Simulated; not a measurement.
# Alloy of GaAs and GaSb (5 of 64 As sites exchanged), 128 atoms

Aim: relax the alloy cell and compare the gap by PBEsol, PBE, r²SCAN and HSE06.

Method: density functional theory, PAW datasets, plane waves.

1 further run of the same task is left out (it didn't finish).

### Step 1. The system as built

128 atoms (64 Ga, 59 As, 5 Sb); a = 16.111 Å, b = 16.111 Å, c = 16.111 Å, α = 60.00°, β = 60.00°, γ = 60.00°. All atoms were shaken off their sites by about 0.02 Å along each axis.

The runs, in order: (2) PBEsol cell relaxation at the single k point (½, ½, ½), on 1 × NVIDIA GB300 Max-Q with 8 threads of Arm Neoverse-V2; (3) PBE single point at the Γ point alone, on 1 × NVIDIA GB300 Max-Q with 8 threads of Arm Neoverse-V2; (4) r²SCAN single point at the Γ point alone, on 1 × NVIDIA GB300 Max-Q with 8 threads of Arm Neoverse-V2; (5) HSE06 single point at the Γ point alone, on 1 × NVIDIA GB300 Max-Q with 8 threads of Arm Neoverse-V2.

### Step 2. PBEsol relaxation of the cell and the positions

Input file in.yaml:

```yaml
crystal:
  lattice:
    - [0.000000, 11.392543, 11.392543]
    - [11.392543, 0.000000, 11.392543]
    - [11.392543, 11.392543, 0.000000]
  atoms:
    - { symbol: Ga, position: [0.999323, 0.001356, 0.998560] }
    - { symbol: Ga, position: [0.498646, 0.999434, 0.000757] }
    - { symbol: Ga, position: [0.000524, 0.500996, 0.998116] }
    - { symbol: Ga, position: [0.000473, 0.001419, 0.500071] }
    - { symbol: Ga, position: [0.252705, 0.250939, 0.246798] }
    - { symbol: Ga, position: [0.499492, 0.501667, 0.997762] }
    - { symbol: Ga, position: [0.499829, 0.999659, 0.496978] }
    - { symbol: Ga, position: [0.750857, 0.249028, 0.249305] }
    - { symbol: Ga, position: [0.999757, 0.502724, 0.498030] }
    - { symbol: Ga, position: [0.248664, 0.751297, 0.251397] }
    - { symbol: Ga, position: [0.251608, 0.249531, 0.748578] }
    - { symbol: Ga, position: [0.498922, 0.501346, 0.500194] }
    - { symbol: Ga, position: [0.749280, 0.748615, 0.251552] }
    - { symbol: Ga, position: [0.751618, 0.248450, 0.751458] }
    - { symbol: Ga, position: [0.247815, 0.747711, 0.751347] }
    - { symbol: Ga, position: [0.751340, 0.748870, 0.751087] }
    - { symbol: Ga, position: [0.998947, 0.002779, 0.248924] }
    - { symbol: Ga, position: [0.250703, 0.247657, 0.001293] }
    - { symbol: Ga, position: [0.498528, 0.001297, 0.250421] }
    - { symbol: Ga, position: [0.747053, 0.250644, 0.002077] }
    - { symbol: Ga, position: [0.999971, 0.502083, 0.249262] }
    - { symbol: Ga, position: [0.249719, 0.750094, 0.999894] }
    - { symbol: Ga, position: [0.996605, 0.000072, 0.750758] }
    - { symbol: Ga, position: [0.249468, 0.253071, 0.500006] }
    - { symbol: Ga, position: [0.501532, 0.499634, 0.249359] }
    - { symbol: Ga, position: [0.748763, 0.752497, 0.997923] }
    - { symbol: Ga, position: [0.500062, 0.997827, 0.753255] }
    - { symbol: Ga, position: [0.749891, 0.248857, 0.499414] }
    - { symbol: Ga, position: [0.997938, 0.499066, 0.750193] }
    - { symbol: Ga, position: [0.252596, 0.749272, 0.497920] }
    - { symbol: Ga, position: [0.499424, 0.499372, 0.752201] }
    - { symbol: Ga, position: [0.753845, 0.748368, 0.500118] }
    - { symbol: Ga, position: [0.997979, 0.250880, 0.999672] }
    - { symbol: Ga, position: [0.251613, 0.001608, 0.246925] }
    - { symbol: Ga, position: [0.501100, 0.249347, 0.999331] }
    - { symbol: Ga, position: [0.751944, 0.000313, 0.249073] }
    - { symbol: Ga, position: [0.000985, 0.750976, 0.000421] }
    - { symbol: Ga, position: [0.999753, 0.250057, 0.499013] }
    - { symbol: Ga, position: [0.249971, 0.499681, 0.251261] }
    - { symbol: Ga, position: [0.499766, 0.751740, 0.997168] }
    - { symbol: Ga, position: [0.248665, 0.000670, 0.748498] }
    - { symbol: Ga, position: [0.498249, 0.249669, 0.499662] }
    - { symbol: Ga, position: [0.751821, 0.499322, 0.248875] }
    - { symbol: Ga, position: [0.749876, 0.001251, 0.750588] }
    - { symbol: Ga, position: [0.002933, 0.749225, 0.499435] }
    - { symbol: Ga, position: [0.249831, 0.499182, 0.749283] }
    - { symbol: Ga, position: [0.501493, 0.750219, 0.497582] }
    - { symbol: Ga, position: [0.751020, 0.496462, 0.753414] }
    - { symbol: Ga, position: [0.247207, 0.001705, 0.999067] }
    - { symbol: Ga, position: [0.749319, 0.000283, 0.997606] }
    - { symbol: Ga, position: [0.000223, 0.247833, 0.250163] }
    - { symbol: Ga, position: [0.252571, 0.498522, 0.999868] }
    - { symbol: Ga, position: [0.247915, 0.999450, 0.502111] }
    - { symbol: Ga, position: [0.497686, 0.251062, 0.248944] }
    - { symbol: Ga, position: [0.750165, 0.498068, 0.999243] }
    - { symbol: Ga, position: [0.746574, 0.001734, 0.503369] }
    - { symbol: Ga, position: [0.998670, 0.749038, 0.248688] }
    - { symbol: Ga, position: [0.999818, 0.248828, 0.751069] }
    - { symbol: Ga, position: [0.251883, 0.500400, 0.496623] }
    - { symbol: Ga, position: [0.500756, 0.750313, 0.247728] }
    - { symbol: Ga, position: [0.498716, 0.249536, 0.749712] }
    - { symbol: Ga, position: [0.749655, 0.499013, 0.500990] }
    - { symbol: Ga, position: [0.000657, 0.751188, 0.751038] }
    - { symbol: Ga, position: [0.499971, 0.750888, 0.752338] }
    - { symbol: As, position: [0.063798, 0.062263, 0.063927] }
    - { symbol: As, position: [0.562143, 0.060299, 0.062471] }
    - { symbol: As, position: [0.060474, 0.559846, 0.067362] }
    - { symbol: As, position: [0.062018, 0.065093, 0.562017] }
    - { symbol: As, position: [0.312829, 0.310058, 0.316047] }
    - { symbol: As, position: [0.560566, 0.064120, 0.564126] }
    - { symbol: As, position: [0.811990, 0.312461, 0.312276] }
    - { symbol: As, position: [0.064083, 0.562698, 0.562799] }
    - { symbol: As, position: [0.311899, 0.813292, 0.314085] }
    - { symbol: As, position: [0.311678, 0.311594, 0.814107] }
    - { symbol: As, position: [0.559782, 0.561458, 0.565703] }
    - { symbol: As, position: [0.809435, 0.813354, 0.313400] }
    - { symbol: As, position: [0.812383, 0.313081, 0.812876] }
    - { symbol: As, position: [0.313952, 0.811515, 0.813232] }
    - { symbol: As, position: [0.810510, 0.813095, 0.815031] }
    - { symbol: As, position: [0.061512, 0.063817, 0.311596] }
    - { symbol: As, position: [0.311718, 0.313238, 0.061119] }
    - { symbol: As, position: [0.561311, 0.062561, 0.311119] }
    - { symbol: As, position: [0.812332, 0.313418, 0.061753] }
    - { symbol: As, position: [0.060370, 0.562084, 0.314728] }
    - { symbol: As, position: [0.314284, 0.810351, 0.061875] }
    - { symbol: As, position: [0.061106, 0.060486, 0.811843] }
    - { symbol: As, position: [0.313625, 0.312497, 0.562859] }
    - { symbol: As, position: [0.561901, 0.561060, 0.312089] }
    - { symbol: As, position: [0.812633, 0.807656, 0.063723] }
    - { symbol: As, position: [0.565394, 0.060535, 0.810800] }
    - { symbol: As, position: [0.813726, 0.314230, 0.561236] }
    - { symbol: As, position: [0.061143, 0.564772, 0.812123] }
    - { symbol: As, position: [0.313315, 0.810305, 0.563382] }
    - { symbol: As, position: [0.562621, 0.564002, 0.812537] }
    - { symbol: As, position: [0.810068, 0.813913, 0.563567] }
    - { symbol: As, position: [0.059813, 0.311010, 0.066098] }
    - { symbol: As, position: [0.311533, 0.062299, 0.314258] }
    - { symbol: As, position: [0.560063, 0.314441, 0.063093] }
    - { symbol: As, position: [0.062061, 0.812829, 0.062080] }
    - { symbol: As, position: [0.061340, 0.312630, 0.563854] }
    - { symbol: As, position: [0.311027, 0.560421, 0.315610] }
    - { symbol: As, position: [0.559259, 0.814570, 0.061848] }
    - { symbol: As, position: [0.312409, 0.061498, 0.812348] }
    - { symbol: As, position: [0.561248, 0.311538, 0.561972] }
    - { symbol: As, position: [0.810793, 0.565695, 0.308190] }
    - { symbol: As, position: [0.814618, 0.059671, 0.812494] }
    - { symbol: As, position: [0.061089, 0.812056, 0.563992] }
    - { symbol: As, position: [0.310788, 0.562805, 0.812660] }
    - { symbol: As, position: [0.565412, 0.814151, 0.562474] }
    - { symbol: As, position: [0.312286, 0.063056, 0.063395] }
    - { symbol: As, position: [0.811052, 0.065002, 0.061074] }
    - { symbol: As, position: [0.311624, 0.564573, 0.060961] }
    - { symbol: As, position: [0.317315, 0.061313, 0.562370] }
    - { symbol: As, position: [0.561261, 0.312026, 0.315527] }
    - { symbol: As, position: [0.813938, 0.562863, 0.061062] }
    - { symbol: As, position: [0.811071, 0.062765, 0.562738] }
    - { symbol: As, position: [0.062835, 0.813954, 0.312386] }
    - { symbol: As, position: [0.314985, 0.561400, 0.561279] }
    - { symbol: As, position: [0.564638, 0.811408, 0.309170] }
    - { symbol: As, position: [0.562428, 0.312714, 0.811134] }
    - { symbol: As, position: [0.814574, 0.562952, 0.563796] }
    - { symbol: As, position: [0.062934, 0.811348, 0.813373] }
    - { symbol: As, position: [0.562282, 0.812578, 0.814232] }
    - { symbol: Sb, position: [0.561502, 0.562427, 0.063485] }
    - { symbol: Sb, position: [0.811988, 0.061286, 0.316170] }
    - { symbol: Sb, position: [0.814836, 0.563907, 0.811835] }
    - { symbol: Sb, position: [0.061493, 0.313961, 0.314675] }
    - { symbol: Sb, position: [0.063616, 0.313419, 0.814489] }
kpoints:
  mp_grid: { grid: [1, 1, 1], shift: [0.5, 0.5, 0.5] }
hamiltonian:
  xc: pbesol
scf:
  occupations: { method: fermi_dirac, width: 0.01 }
relax:
  f_tol: 0.03
  max_steps: 80
  escape_saddle: false
  adjacent_minimum: "off"
  cell: { fix: [shape] }
output:
  forces: true
  eigenvalues: true
  populations: true
```

Started as:

```
$ dft run in.yaml --threads 8 --pin off --max-ram 118750MiB --runs-dir r --events-out ev --progress --plain --backend cuda --devices 0,
```

After this run come: PBE single point; Single point with r²SCAN; HSE06 single point.

Before running it: what results should come out? Wanted: for each run, top filled to lowest empty.

The runs gave:

```
             level           time   k points  top filled to lowest empty (eV)
PBEsol, relaxation     17 s (GPU)  (½, ½, ½)                             1.02
               PBE    9.7 s (GPU)          Γ                             0.32
            r²SCAN     18 s (GPU)          Γ                             0.79
             HSE06  4.6 min (GPU)          Γ                             1.24
```

| quantity | value |
| --- | --- |
| relaxation | 5 recorded steps, 2.41 eV gained |
| largest shift | 0.21 Å (Ga29) |
| relaxed cell | a = 16.107 Å, b = 16.107 Å, c = 16.107 Å, α = 60.00°, β = 60.00°, γ = 60.00° |
| mean bonds | As–Ga 2.456, Ga–Sb 2.585 Å |

The relaxation lowers the energy by 2.41 eV; the largest shift is 0.21 Å (Ga29), while the volume changes by -0.1 %. The mean lengths of the listed bonds run from As–Ga 2.46 Å to Ga–Sb 2.59 Å. At the same k points, PBE gives a spacing 0.92 eV smaller and r²SCAN gives a spacing 0.45 eV smaller than the 1.24 eV of HSE06. Rows on different k points differ by sampling as well as by level. The price of HSE06 is about 28 times the time of PBE here. No spin–orbit coupling is included; with elements this heavy it would shift the edges. With one k point the spacing samples only the states that fold onto it, so it can exceed the gap over the zone.
